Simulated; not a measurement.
# GeBr4: from a guess to a relaxed structure, part 2 of 4

The task: take a trial cell of GeBr4 to zero force and stress.

DFT PBE, scalar-relativistic, plane waves, PAW.

## Step 3: Rough relaxation on the coarse mesh

input.yaml: that of step 2 with these lines changed.

```diff
@@ -24 +24,6 @@
   eigenvalues: true
+relax:
+  adjacent_minimum: "off"
+  f_tol: 0.04
+  max_steps: 70
+  cell: { stress_tol: 0.4 }
```

On the command line:

```
$ dft run input.yaml --threads 1 --pin off --max-ram 2048MiB --backend cpu --events-out ev --progress --plain --runs-dir out
```

Log:

```text
Warning: RAYON_NUM_THREADS=1 ignored (pool sized by the plan → 1); use --threads N
Engine: dft, aarch64-unknown-linux-gnu
Pseudopotentials: kind: paw
Pseudopotential: Ge, paw, valence charge 14, recommended cutoff 420 eV (normal), Ge.paw
Pseudopotential: Br, paw, valence charge 7, recommended cutoff 420 eV (normal), Br.paw
Functional definition: PBE
  parameter kappa = 0.804
  parameter beta = 0.06672455060314922
  exchange = pbe_x(kappa = kappa, mu = beta*pi^2/3)
  correlation = pbe_c(beta = beta)
Crystal: 5 atoms, lattice volume = 141.683 Å³
Basis set: ecut = 420 eV, 2773 PW (Γ), exchange–correlation on 90×90×54 points (8 copies of the dense FFT grid, shifted against one another)
Bands: 26, of which v1, the nominal top of the filled ones, is band 21 counted from 1 (20 counted from 0)
Symmetry: 8 space group operations
Space group: Cmmm (ITA 65), of the structure as read, at distance tolerance 5.2e-5 Å
k-points: 21 of 64
Non-local potential: Ge, projectors of the file, l = 0: 2, l = 1: 2, l = 2: 3, l = 3: 1
Non-local potential: Br, projectors of the file, l = 0: 2, l = 1: 2, l = 2: 2
PAW form: soft (Blöchl's): semilocal exchange-correlation on the pseudo side does not see the compensation charge
PAW one-centre angular grid: Ge, 590 points (default); XC on 64 Gauss nodes
PAW one-centre angular grid: Br, 110 points (default); XC on 64 Gauss nodes
Initial density: superposition of atomic densities (neutral atoms: chi_scale 0, normalization atom), corrected by the library's trained network
Initial wavefunctions: pseudopotential atomic-orbital guess
Functional: x = pbe(κ = 0.804, μ = 0.2195149727645171), c = pbe(β = 0.06672455060314922)
SCF iter   1: F=—  HF=-15429.276953 eV  |F-HF|=—  |Δ(HF+E_count)|=         —  Δρ=1.43e-3  dr2=5.07e-3  ethr=1.77e-3  ⟨swp⟩=7.0  Hψ=2828  notcnv=0
preconditioner: auto → Kerker (q_TF=auto, 2.228 Å⁻¹)  [metal: Δε(μ)=0.098 eV  Ē_g=10.404 eV  σ=0.100 eV  W_gap=0.49  n_scr=26 (ndim 8)  ℏωp=17.6 eV  f_vac=0.013  D(μ)=0.48/eV (n_scr^D=0)]
SCF iter   2: F=—  HF=-15429.277181 eV  |F-HF|=—  |Δ(HF+E_count)|=   2.28e-4  Δρ=7.61e-4  dr2=1.01e-3  ethr=1.21e-5  ⟨swp⟩=2.0  Hψ=989  notcnv=0
preconditioner: auto → Resta (q_TF=auto, 2.228 Å⁻¹)  ε∞=3.9  [insulator: Δε(μ)=0.107 eV  Ē_g=10.397 eV  σ=0.100 eV  W_gap=0.51  n_scr=26 (ndim 8)  ℏωp=17.6 eV  f_vac=0.013  D(μ)=0.51/eV (n_scr^D=0)  ε∞_Penn≈3.9]
SCF iter   3: F=—  HF=-15429.277241 eV  |F-HF|=—  |Δ(HF+E_count)|=   5.99e-5  Δρ=2.29e-4  dr2=1.55e-4  ethr=2.41e-6  ⟨swp⟩=2.8  Hψ=941  notcnv=0
SCF iter   4: F=—  HF=-15429.277241 eV  |F-HF|=—  |Δ(HF+E_count)|=   7.66e-7  Δρ=8.42e-5  dr2=2.02e-5  ethr=3.69e-7  ⟨swp⟩=2.5  Hψ=967  notcnv=0
SCF iter   5: F=—  HF=-15429.277274 eV  |F-HF|=—  |Δ(HF+E_count)|=   3.35e-5  Δρ=3.73e-5  dr2=2.32e-6  ethr=4.80e-8  ⟨swp⟩=2.0  Hψ=956  notcnv=0
SCF iter   6: F=—  HF=-15429.277274 eV  |F-HF|=—  |Δ(HF+E_count)|=   4.37e-7  Δρ=1.17e-5  dr2=2.69e-7  ethr=5.52e-9  ⟨swp⟩=2.0  Hψ=967  notcnv=0
SCF iter   7: F=-15429.277274 eV  HF=-15429.277274 eV  |F-HF|=4.13e-9  |Δ(HF+E_count)|=   8.13e-8  Δρ=5.78e-6  dr2=5.40e-8  ethr=2.38e-10  ⟨swp⟩=9.6  Hψ=2714  notcnv=0
SCF 1 converged in 7 iterations: F = -15429.277274 eV  dr2 = 5.40e-8
relax step   1: F+E_penalty+E_count = -15429.27727449 eV  Δ(F+E_penalty+E_count) = +0.000e0 eV  max|allowed force component| = 1.069e0 eV/Å  Δτ_max = 0.0000 Å  P = +3.315 GPa  Ω = 141.683 Å³  (7 SCF iters, dr2 threshold 1.00e-7 eV, accepted)
Crystal: 5 atoms, lattice volume = 149.399 Å³
Basis set: ecut = 420 eV, 2933 PW (Γ), exchange–correlation on 90×90×54 points (8 copies of the dense FFT grid, shifted against one another)
Initial density: handed on by an earlier stage of this run
Initial wavefunctions: those handed on with the density
iter 1 solved again at ethr=3.97e-4 eV; its pass at ethr=3.10e-3 eV (dr2=1.67e-1 eV) is discarded
SCF iter   1: F=—  HF=-15429.445049 eV  |F-HF|=—  |Δ(HF+E_count)|=         —  Δρ=8.57e-3  dr2=1.68e-1  ethr=3.97e-4  ⟨swp⟩=1.0  Hψ=3329  notcnv=0
preconditioner: auto → LDOS  [insulator: Δε(μ)=0.494 eV  Ē_g=9.945 eV  σ=0.100 eV  W_gap=0.62  n_scr=30 (ndim 8)  ℏωp=17.2 eV  f_vac=0.027  D(μ)=1.27/eV (n_scr^D=4)  ε∞_Penn≈4.0  β→1.0]
SCF iter   2: F=—  HF=-15429.418030 eV  |F-HF|=—  |Δ(HF+E_count)|=   2.70e-2  Δρ=4.54e-3  dr2=4.70e-2  ethr=3.97e-4  ⟨swp⟩=2.1  Hψ=949  notcnv=0
SCF iter   3: F=—  HF=-15429.405470 eV  |F-HF|=—  |Δ(HF+E_count)|=   1.26e-2  Δρ=9.23e-4  dr2=2.39e-3  ethr=1.12e-4  ⟨swp⟩=2.4  Hψ=1133  notcnv=0  defer=1
SCF iter   4: F=—  HF=-15429.404751 eV  |F-HF|=—  |Δ(HF+E_count)|=   7.19e-4  Δρ=1.97e-4  dr2=1.50e-4  ethr=5.69e-6  ⟨swp⟩=2.0  Hψ=967  notcnv=0  defer=1
SCF iter   5: F=—  HF=-15429.404782 eV  |F-HF|=—  |Δ(HF+E_count)|=   3.07e-5  Δρ=5.70e-5  dr2=1.39e-5  ethr=3.56e-7  ⟨swp⟩=2.0  Hψ=971  notcnv=0  defer=1
SCF iter   6: F=-15429.404779 eV  HF=-15429.404779 eV  |F-HF|=6.53e-8  |Δ(HF+E_count)|=   2.12e-6  Δρ=1.68e-5  dr2=3.38e-7  ethr=1.19e-9  ⟨swp⟩=9.0  Hψ=2921  notcnv=0
SCF 2 converged in 6 iterations: F = -15429.404779 eV  dr2 = 3.38e-7
relax step   2: F+E_penalty+E_count = -15429.40477937 eV  Δ(F+E_penalty+E_count) = -1.275e-1 eV  max|allowed force component| = 5.671e-1 eV/Å  Δτ_max = 0.1477 Å  P = -0.310 GPa  Ω = 149.399 Å³  energy of the carried Pulay correction = -7.829e-4 eV  (6 SCF iters, dr2 threshold 5.00e-7 eV, accepted)
Crystal: 5 atoms, lattice volume = 160.681 Å³
Basis set: ecut = 420 eV, 3149 PW (Γ), exchange–correlation on 90×90×54 points (8 copies of the dense FFT grid, shifted against one another)
iter 1 solved again at ethr=1.44e-4 eV; its pass at ethr=3.10e-3 eV (dr2=6.03e-2 eV) is discarded
SCF iter   1: F=—  HF=-15429.519102 eV  |F-HF|=—  |Δ(HF+E_count)|=         —  Δρ=5.13e-3  dr2=6.05e-2  ethr=1.44e-4  ⟨swp⟩=2.1  Hψ=3204  notcnv=0
preconditioner: auto → Resta (q_TF=auto, 2.182 Å⁻¹)  ε∞=3.8  [insulator: Δε(μ)=0.167 eV  Ē_g=9.990 eV  σ=0.100 eV  W_gap=0.76  n_scr=34 (ndim 8)  ℏωp=16.6 eV  f_vac=0.076  D(μ)=0.18/eV (n_scr^D=0)  ε∞_Penn≈3.8]
SCF iter   2: F=—  HF=-15429.506332 eV  |F-HF|=—  |Δ(HF+E_count)|=   1.28e-2  Δρ=2.66e-3  dr2=8.53e-3  ethr=1.44e-4  ⟨swp⟩=2.2  Hψ=989  notcnv=0
SCF iter   3: F=—  HF=-15429.504569 eV  |F-HF|=—  |Δ(HF+E_count)|=   1.76e-3  Δρ=9.00e-4  dr2=1.48e-3  ethr=2.03e-5  ⟨swp⟩=2.0  Hψ=918  notcnv=0
SCF iter   4: F=—  HF=-15429.504433 eV  |F-HF|=—  |Δ(HF+E_count)|=   1.36e-4  Δρ=2.04e-4  dr2=9.55e-5  ethr=3.53e-6  ⟨swp⟩=2.6  Hψ=942  notcnv=0
SCF iter   5: F=—  HF=-15429.504577 eV  |F-HF|=—  |Δ(HF+E_count)|=   1.44e-4  Δρ=9.29e-5  dr2=1.95e-5  ethr=2.27e-7  ⟨swp⟩=2.2  Hψ=944  notcnv=0
SCF iter   6: F=—  HF=-15429.504597 eV  |F-HF|=—  |Δ(HF+E_count)|=   1.98e-5  Δρ=2.77e-5  dr2=2.60e-6  ethr=4.65e-8  ⟨swp⟩=2.0  Hψ=969  notcnv=0
SCF iter   7: F=-15429.504599 eV  HF=-15429.504598 eV  |F-HF|=4.54e-7  |Δ(HF+E_count)|=   1.74e-6  Δρ=9.67e-6  dr2=2.47e-7  ethr=1.19e-9  ⟨swp⟩=7.7  Hψ=2756  notcnv=0
SCF 3 converged in 7 iterations: F = -15429.504599 eV  dr2 = 2.47e-7
relax step   3: F+E_penalty+E_count = -15429.50459891 eV  Δ(F+E_penalty+E_count) = -9.982e-2 eV  max|allowed force component| = 2.072e-1 eV/Å  Δτ_max = 0.1366 Å  P = -0.322 GPa  Ω = 160.681 Å³  energy of the carried Pulay correction = -1.856e-3 eV  (7 SCF iters, dr2 threshold 5.00e-7 eV, accepted)
Crystal: 5 atoms, lattice volume = 166.020 Å³
Basis set: ecut = 420 eV, 3251 PW (Γ), exchange–correlation on 90×90×54 points (8 copies of the dense FFT grid, shifted against one another)
iter 1 solved again at ethr=1.57e-5 eV; its pass at ethr=3.10e-3 eV (dr2=6.60e-3 eV) is discarded
SCF iter   1: F=—  HF=-15429.522703 eV  |F-HF|=—  |Δ(HF+E_count)|=         —  Δρ=2.45e-3  dr2=6.27e-3  ethr=1.57e-5  ⟨swp⟩=2.0  Hψ=3356  notcnv=0
preconditioner: auto → Resta (q_TF=auto, 2.170 Å⁻¹)  ε∞=3.7  [insulator: Δε(μ)=0.303 eV  Ē_g=10.006 eV  σ=0.100 eV  W_gap=0.97  n_scr=34 (ndim 8)  ℏωp=16.3 eV  f_vac=0.104  D(μ)=0.04/eV (n_scr^D=0)  ε∞_Penn≈3.7]
SCF iter   2: F=—  HF=-15429.521456 eV  |F-HF|=—  |Δ(HF+E_count)|=   1.25e-3  Δρ=1.31e-3  dr2=1.54e-3  ethr=1.49e-5  ⟨swp⟩=1.8  Hψ=822  notcnv=0
SCF iter   3: F=—  HF=-15429.521268 eV  |F-HF|=—  |Δ(HF+E_count)|=   1.88e-4  Δρ=2.47e-4  dr2=1.52e-4  ethr=3.67e-6  ⟨swp⟩=2.8  Hψ=901  notcnv=0
SCF iter   4: F=—  HF=-15429.521295 eV  |F-HF|=—  |Δ(HF+E_count)|=   2.69e-5  Δρ=7.92e-5  dr2=1.80e-5  ethr=3.62e-7  ⟨swp⟩=2.0  Hψ=880  notcnv=0
SCF iter   5: F=—  HF=-15429.521302 eV  |F-HF|=—  |Δ(HF+E_count)|=   7.44e-6  Δρ=2.83e-5  dr2=2.41e-6  ethr=4.28e-8  ⟨swp⟩=2.0  Hψ=985  notcnv=0
SCF iter   6: F=-15429.521304 eV  HF=-15429.521304 eV  |F-HF|=1.10e-7  |Δ(HF+E_count)|=   2.29e-6  Δρ=8.02e-6  dr2=2.48e-7  ethr=1.19e-9  ⟨swp⟩=7.7  Hψ=2765  notcnv=0
SCF 4 converged in 6 iterations: F = -15429.521304 eV  dr2 = 2.48e-7
relax step   4: F+E_penalty+E_count = -15429.52130449 eV  Δ(F+E_penalty+E_count) = -1.671e-2 eV  max|allowed force component| = 6.839e-2 eV/Å  Δτ_max = 0.0546 Å  P = +0.012 GPa  Ω = 166.020 Å³  energy of the carried Pulay correction = -2.337e-3 eV  (6 SCF iters, dr2 threshold 5.00e-7 eV, accepted)
Crystal: 5 atoms, lattice volume = 170.288 Å³
Basis set: ecut = 420 eV, 3299 PW (Γ), exchange–correlation on 90×90×54 points (8 copies of the dense FFT grid, shifted against one another)
iter 1 solved again at ethr=9.32e-6 eV; its pass at ethr=3.10e-3 eV (dr2=3.91e-3 eV) is discarded
SCF iter   1: F=—  HF=-15429.528493 eV  |F-HF|=—  |Δ(HF+E_count)|=         —  Δρ=1.95e-3  dr2=3.80e-3  ethr=9.32e-6  ⟨swp⟩=3.5  Hψ=3643  notcnv=0
preconditioner: auto → Resta (q_TF=auto, 2.161 Å⁻¹)  ε∞=3.6  [insulator: Δε(μ)=0.437 eV  Ē_g=10.019 eV  σ=0.100 eV  W_gap=1.00  n_scr=30 (ndim 8)  ℏωp=16.1 eV  f_vac=0.132  D(μ)=0.00/eV (n_scr^D=0)  ε∞_Penn≈3.6]
SCF iter   2: F=—  HF=-15429.527735 eV  |F-HF|=—  |Δ(HF+E_count)|=   7.58e-4  Δρ=9.96e-4  dr2=8.59e-4  ethr=9.04e-6  ⟨swp⟩=2.0  Hψ=982  notcnv=0
SCF iter   3: F=—  HF=-15429.527643 eV  |F-HF|=—  |Δ(HF+E_count)|=   9.16e-5  Δρ=2.27e-4  dr2=9.52e-5  ethr=2.04e-6  ⟨swp⟩=2.0  Hψ=980  notcnv=0
SCF iter   4: F=—  HF=-15429.527703 eV  |F-HF|=—  |Δ(HF+E_count)|=   5.99e-5  Δρ=5.71e-5  dr2=1.00e-5  ethr=2.27e-7  ⟨swp⟩=2.3  Hψ=901  notcnv=0
SCF iter   5: F=—  HF=-15429.527708 eV  |F-HF|=—  |Δ(HF+E_count)|=   4.32e-6  Δρ=2.55e-5  dr2=2.12e-6  ethr=2.38e-8  ⟨swp⟩=2.0  Hψ=964  notcnv=0
SCF iter   6: F=-15429.527709 eV  HF=-15429.527708 eV  |F-HF|=1.76e-7  |Δ(HF+E_count)|=   8.80e-7  Δρ=9.11e-6  dr2=2.43e-7  ethr=1.19e-9  ⟨swp⟩=7.3  Hψ=2718  notcnv=0
SCF 5 converged in 6 iterations: F = -15429.527709 eV  dr2 = 2.43e-7
relax step   5: F+E_penalty+E_count = -15429.52770864 eV  Δ(F+E_penalty+E_count) = -6.404e-3 eV  max|allowed force component| = 5.262e-2 eV/Å  Δτ_max = 0.0314 Å  P = +0.143 GPa  Ω = 170.288 Å³  energy of the carried Pulay correction = -2.709e-3 eV  (6 SCF iters, dr2 threshold 5.00e-7 eV, accepted)
Crystal: 5 atoms, lattice volume = 171.464 Å³
Basis set: ecut = 420 eV, 3335 PW (Γ), exchange–correlation on 90×90×54 points (8 copies of the dense FFT grid, shifted against one another)
iter 1 solved again at ethr=9.37e-6 eV; its pass at ethr=3.10e-3 eV (dr2=3.93e-3 eV) is discarded
SCF iter   1: F=—  HF=-15429.529052 eV  |F-HF|=—  |Δ(HF+E_count)|=         —  Δρ=1.32e-3  dr2=3.74e-3  ethr=9.37e-6  ⟨swp⟩=2.0  Hψ=3294  notcnv=0
preconditioner: auto → Resta (q_TF=auto, 2.158 Å⁻¹)  ε∞=3.6  [insulator: Δε(μ)=0.435 eV  Ē_g=9.980 eV  σ=0.100 eV  W_gap=1.00  n_scr=30 (ndim 8)  ℏωp=16.0 eV  f_vac=0.136  D(μ)=0.00/eV (n_scr^D=0)  ε∞_Penn≈3.6]
SCF iter   2: F=—  HF=-15429.528280 eV  |F-HF|=—  |Δ(HF+E_count)|=   7.73e-4  Δρ=5.46e-4  dr2=2.44e-4  ethr=8.89e-6  ⟨swp⟩=2.0  Hψ=666  notcnv=0
SCF iter   3: F=—  HF=-15429.528265 eV  |F-HF|=—  |Δ(HF+E_count)|=   1.48e-5  Δρ=2.22e-4  dr2=4.15e-5  ethr=5.80e-7  ⟨swp⟩=2.3  Hψ=818  notcnv=0
SCF iter   4: F=—  HF=-15429.528342 eV  |F-HF|=—  |Δ(HF+E_count)|=   7.68e-5  Δρ=3.24e-5  dr2=1.88e-6  ethr=9.88e-8  ⟨swp⟩=2.3  Hψ=966  notcnv=0
SCF iter   5: F=—  HF=-15429.528342 eV  |F-HF|=—  |Δ(HF+E_count)|=   8.16e-7  Δρ=1.25e-5  dr2=3.33e-7  ethr=4.12e-10  ⟨swp⟩=7.9  Hψ=2889  notcnv=0
SCF iter   6: F=-15429.528343 eV  HF=-15429.528343 eV  |F-HF|=7.69e-8  |Δ(HF+E_count)|=   1.64e-7  Δρ=5.55e-6  dr2=6.38e-8  ethr=4.12e-10  ⟨swp⟩=5.8  Hψ=2275  notcnv=0
SCF 6 converged in 6 iterations: F = -15429.528343 eV  dr2 = 6.38e-8
relax step   6: F+E_penalty+E_count = -15429.52834264 eV  Δ(F+E_penalty+E_count) = -6.340e-4 eV  max|allowed force component| = 5.478e-2 eV/Å  Δτ_max = 0.0182 Å  P = -0.126 GPa  Ω = 171.464 Å³  energy of the carried Pulay correction = -2.810e-3 eV  (6 SCF iters, dr2 threshold 1.73e-7 eV, accepted)
Crystal: 5 atoms, lattice volume = 170.738 Å³
Basis set: ecut = 420 eV, 3311 PW (Γ), exchange–correlation on 90×90×54 points (8 copies of the dense FFT grid, shifted against one another)
iter 1 solved again at ethr=1.62e-6 eV; its pass at ethr=3.10e-3 eV (dr2=6.82e-4 eV) is discarded
SCF iter   1: F=—  HF=-15429.528937 eV  |F-HF|=—  |Δ(HF+E_count)|=         —  Δρ=4.67e-4  dr2=6.55e-4  ethr=1.62e-6  ⟨swp⟩=3.0  Hψ=3077  notcnv=0
preconditioner: auto → Resta (q_TF=auto, 2.160 Å⁻¹)  ε∞=3.6  [insulator: Δε(μ)=0.431 eV  Ē_g=9.990 eV  σ=0.100 eV  W_gap=1.00  n_scr=30 (ndim 8)  ℏωp=16.1 eV  f_vac=0.131  D(μ)=0.00/eV (n_scr^D=0)  ε∞_Penn≈3.6]
SCF iter   2: F=—  HF=-15429.528800 eV  |F-HF|=—  |Δ(HF+E_count)|=   1.38e-4  Δρ=1.78e-4  dr2=3.43e-5  ethr=1.56e-6  ⟨swp⟩=2.4  Hψ=727  notcnv=0
SCF iter   3: F=—  HF=-15429.528865 eV  |F-HF|=—  |Δ(HF+E_count)|=   6.51e-5  Δρ=8.05e-5  dr2=7.18e-6  ethr=8.16e-8  ⟨swp⟩=2.3  Hψ=930  notcnv=0
SCF iter   4: F=—  HF=-15429.528864 eV  |F-HF|=—  |Δ(HF+E_count)|=   2.54e-7  Δρ=1.61e-5  dr2=4.91e-7  ethr=1.71e-8  ⟨swp⟩=2.6  Hψ=972  notcnv=0
SCF iter   5: F=-15429.528864 eV  HF=-15429.528864 eV  |F-HF|=6.08e-8  |Δ(HF+E_count)|=   5.75e-8  Δρ=5.75e-6  dr2=8.67e-8  ethr=4.46e-10  ⟨swp⟩=7.1  Hψ=2645  notcnv=0
SCF 7 converged in 5 iterations: F = -15429.528864 eV  dr2 = 8.67e-8
relax step   7: F+E_penalty+E_count = -15429.52886448 eV  Δ(F+E_penalty+E_count) = -5.218e-4 eV  max|allowed force component| = 9.095e-3 eV/Å  Δτ_max = 0.0071 Å  P = -0.023 GPa  Ω = 170.738 Å³  energy of the carried Pulay correction = -2.748e-3 eV  (5 SCF iters, dr2 threshold 1.88e-7 eV, accepted)
Initial wavefunctions: pseudopotential atomic-orbital guess (no wavefunctions were taken with the density)
iter 1 solved again at ethr=1.01e-6 eV; its pass at ethr=3.10e-3 eV (dr2=4.23e-4 eV) is discarded
SCF iter   1: F=—  HF=-15429.472567 eV  |F-HF|=—  |Δ(HF+E_count)|=         —  Δρ=1.71e-3  dr2=1.39e-4  ethr=1.01e-6  ⟨swp⟩=3.1  Hψ=4244  notcnv=0
preconditioner: auto → Resta (q_TF=auto, 2.160 Å⁻¹)  ε∞=3.6  [insulator: Δε(μ)=0.429 eV  Ē_g=9.989 eV  σ=0.100 eV  W_gap=1.00  n_scr=30 (ndim 8)  ℏωp=16.1 eV  f_vac=0.131  D(μ)=0.00/eV (n_scr^D=0)  ε∞_Penn≈3.6]
SCF iter   2: F=—  HF=-15429.517536 eV  |F-HF|=—  |Δ(HF+E_count)|=   4.50e-2  Δρ=8.65e-4  dr2=3.45e-5  ethr=3.31e-7  ⟨swp⟩=2.0  Hψ=1039  notcnv=0
SCF iter   3: F=—  HF=-15429.537747 eV  |F-HF|=—  |Δ(HF+E_count)|=   2.02e-2  Δρ=1.74e-4  dr2=3.05e-6  ethr=8.20e-8  ⟨swp⟩=2.0  Hψ=878  notcnv=0
SCF iter   4: F=—  HF=-15429.538648 eV  |F-HF|=—  |Δ(HF+E_count)|=   9.01e-4  Δρ=1.41e-5  dr2=2.94e-7  ethr=7.27e-9  ⟨swp⟩=2.0  Hψ=984  notcnv=0
SCF iter   5: F=—  HF=-15429.538651 eV  |F-HF|=—  |Δ(HF+E_count)|=   3.21e-6  Δρ=4.26e-6  dr2=4.30e-8  ethr=7.00e-10  ⟨swp⟩=2.0  Hψ=971  notcnv=0
SCF iter   6: F=—  HF=-15429.538651 eV  |F-HF|=—  |Δ(HF+E_count)|=   1.39e-7  Δρ=1.36e-6  dr2=5.63e-9  ethr=1.02e-10  ⟨swp⟩=2.9  Hψ=1107  notcnv=0
SCF iter   7: F=-15429.538651 eV  HF=-15429.538651 eV  |F-HF|=4.98e-10  |Δ(HF+E_count)|=   1.03e-8  Δρ=3.11e-7  dr2=5.00e-10  ethr=7.62e-12  ⟨swp⟩=6.8  Hψ=2422  notcnv=0
SCF 8 converged in 7 iterations: F = -15429.538651 eV  dr2 = 5.00e-10
relax step   8: F+E_penalty+E_count = -15429.53865113 eV  Δ(F+E_penalty+E_count) = -9.787e-3 eV  max|allowed force component| = 1.032e-2 eV/Å  Δτ_max = 0.0000 Å  P = +0.080 GPa  Ω = 170.738 Å³  stress off target by 2.47e-1 GPa  SCF on the basis re-selected at this cell (its energy is not comparable with the rows above)  (7 SCF iters)
basis re-selected at this cell: Δ(F+E_penalty+E_count) = -9.787e-3 eV, ΔP = +0.104 GPa vs the last step (what re-selecting the basis moved, of the pressure what is left beyond the Pulay correction that the steps carried, after the strain that the cell walked since its last selection, with what the two solves' SCF thresholds leave and, on support functions, any second-order correction that the steps lacked; it is no measure of the basis error at this ecutwfc). This SCF's stress stands 2.47e-1 GPa from its target on what of the cell is left free (relax.cell.stress_tol is 4.00e-1 GPa) and its largest allowed force component is 1.03e-2 eV/Å (relax.f_tol is 4.00e-2 eV/Å): within both
SCF converged after 7 iterations
Free energy (F): -15429.538651 eV
Harris-Foulkes:  -15429.538651 eV  (|F-HF|=4.98e-10)
Internal energy: -15429.538631 eV  (E = F + TS)
E sigma→0 (E₀):  -15429.538641 eV
Entropy (-TS):   -0.000020 eV (-0.004 meV/atom)
Fermi energy:    1.827971 eV
--- Per-component energies (eV) ---
  E_band       = -350.634074
  E_kinetic    = 640.217469
  E_local      = -4745.258831  (includes V_loc(G=0)·N_el)
  E_nonlocal   = 701.118405
  E_hartree    = 1944.616134
  E_xc         = -1128.704920
  E_vxc        = -472.721250  (∫ρ·V_xc dr)
  E_paw        = -11009.171156  (= ΣΔE_a)
  E_vpaw       = -363.222117  (= ΣTr[D̂ρ^β])
  E_aug_tail   = 0.000311  (compensation charges beyond the density's cutoff)
  E_ewald      = -1832.356042
  E_smearing   = -0.000020  (= −TS)
  E_closure    = -0.000000  (closes the sum)
  Σ components = -15429.538651   (vs F -15429.538651, Δ=0.00e0)
--- Forces (eV/Å), atoms counted from 1 ---
  atom   1  Ge    -0.00000000    -0.00000000     0.00000000
  atom   2  Br     0.00000000    -0.00051974     0.00000000
  atom   3  Br     0.00000000     0.00051974    -0.00000000
  atom   4  Br    -0.01032250    -0.00000000    -0.00000000
  atom   5  Br     0.01032250     0.00000000     0.00000000
  max |Σ_I F_I| component: 1.73e-18 eV/Å
--- Stress (GPa, compression-positive) ---
       -0.028888       0.000000       0.000000
        0.000000       0.247100      -0.000000
        0.000000      -0.000000       0.021928
  P = ⅓ Tr σ = 0.0800 GPa (0.800 kbar)
--- Band table (eV; the first three rows and the last of 21) ---
  k-point 0: bands = ["-23.5121", "-23.5064", "-23.4565", "-23.4286", "-23.4201", "-13.3433", "-12.4010", "-12.1561", "-11.7694", "-5.9929", "-2.2994", "-1.1871", "-1.1213", "-1.0092", "0.0297", "0.2128", "0.8429", "1.0446", "1.2829", "1.5575", "1.6081", "2.0406", "4.7198", "5.9809", "7.7914", "8.3675"]
  k-point 1: bands = ["-23.5164", "-23.5034", "-23.4541", "-23.4285", "-23.4212", "-13.0328", "-12.2512", "-12.0756", "-11.8630", "-6.2096", "-2.2182", "-2.0647", "-1.8384", "-0.6291", "-0.2039", "-0.0756", "0.0949", "0.6179", "1.0153", "1.2482", "1.2702", "2.6797", "6.0568", "6.4112", "8.5174", "9.0246"]
  k-point 2: bands = ["-23.5206", "-23.5007", "-23.4516", "-23.4283", "-23.4224", "-12.4403", "-12.2325", "-12.0895", "-11.9919", "-6.5348", "-2.7259", "-2.4430", "-1.7413", "-0.8353", "-0.4019", "-0.0177", "0.1733", "0.2415", "0.4200", "0.8108", "1.0900", "2.6493", "6.9375", "6.9700", "8.5316", "10.0166"]
  k-point 20: bands = ["-23.5206", "-23.5007", "-23.4516", "-23.4283", "-23.4224", "-12.4205", "-12.2182", "-12.1094", "-12.0006", "-6.5859", "-2.8791", "-2.5977", "-1.7208", "-1.1459", "-0.0110", "0.1851", "0.3807", "0.6029", "0.6732", "1.0052", "1.2565", "2.2442", "6.2156", "6.2356", "8.1370", "9.2489"]
--- Relaxed structure (7 steps of the walk, 7 accepted, 1 SCFs on fresh bases) ---
  F+E_penalty+E_count = -15429.53865113 eV   max|allowed force component| = 1.032e-2 eV/Å   (the final SCF, on the basis selected at the relaxed cell)
  cell:  # Å, volume = 170.7385 Å³
    - [4.429581769459439, -5.045023479682837, 0.0]
    - [4.429581769459439, 5.045023479682837, 0.0]
    - [0.0, 0.0, 3.8201070009504954]
  atoms:
    - { symbol: Ge, position: [-2.4274720280367964e-19, -8.61431166815707e-20, 0.0] }
    - { symbol: Br, position: [0.8193144253482589, 0.18068557465174112, 0.5] }
    - { symbol: Br, position: [0.18068557465174112, 0.8193144253482589, 0.5] }
    - { symbol: Br, position: [0.2684008984840902, 0.2684008984840902, 0.0] }
    - { symbol: Br, position: [0.7315991015159099, 0.7315991015159099, 0.0] }
```

Run time: 50 s. Hardware: 1 thread of Arm Neoverse V2, shared host; peak memory 0.41 GiB.

The steps of the relaxation:

| step | energy from step 1 (eV/cell) | largest force component (eV/Å) | pressure (GPa) | volume (Å³) |
| --- | --- | --- | --- | --- |
| 1 | 0.0000 | 1.0691 | 3.32 | 141.68 |
| 2 | -0.1275 | 0.5671 | -0.31 | 149.40 |
| 3 | -0.2273 | 0.2072 | -0.32 | 160.68 |
| 4 | -0.2440 | 0.0684 | 0.01 | 166.02 |
| 5 | -0.2504 | 0.0526 | 0.14 | 170.29 |
| 6 | -0.2511 | 0.0548 | -0.13 | 171.46 |
| 7 | -0.2516 | 0.0091 | -0.02 | 170.74 |
| 8 | -0.2614 | 0.0103 | 0.08 | 170.74 |

Step 1 is the start. Step 8 repeats the geometry before it on a plane-wave basis chosen anew for that cell, so its energy need not be comparable with the rows above.

Lengths and angles in the start's conventional setting:

|  | before | after | change |
| --- | --- | --- | --- |
| a (Å) | 8.439 | 8.859 | +5.0 % |
| b (Å) | 8.862 | 10.090 | +13.9 % |
| c (Å) | 3.789 | 3.820 | +0.8 % |
| volume (Å³/atom) | 28.34 | 34.15 | +20.5 % |
| shortest distance (Å) | 2.407 | 2.378 | -1.2 % |
| space group (0.01 Å) | Cmmm | Cmmm | same |

The end holds layers, chains or molecules that no bond joins, and this functional has no dispersion term, so the space between them comes out too large.

Forces and stress were held to the start's 8 operations: a distortion of lower symmetry was not tested.

(Part 2 of 4 ends here.)
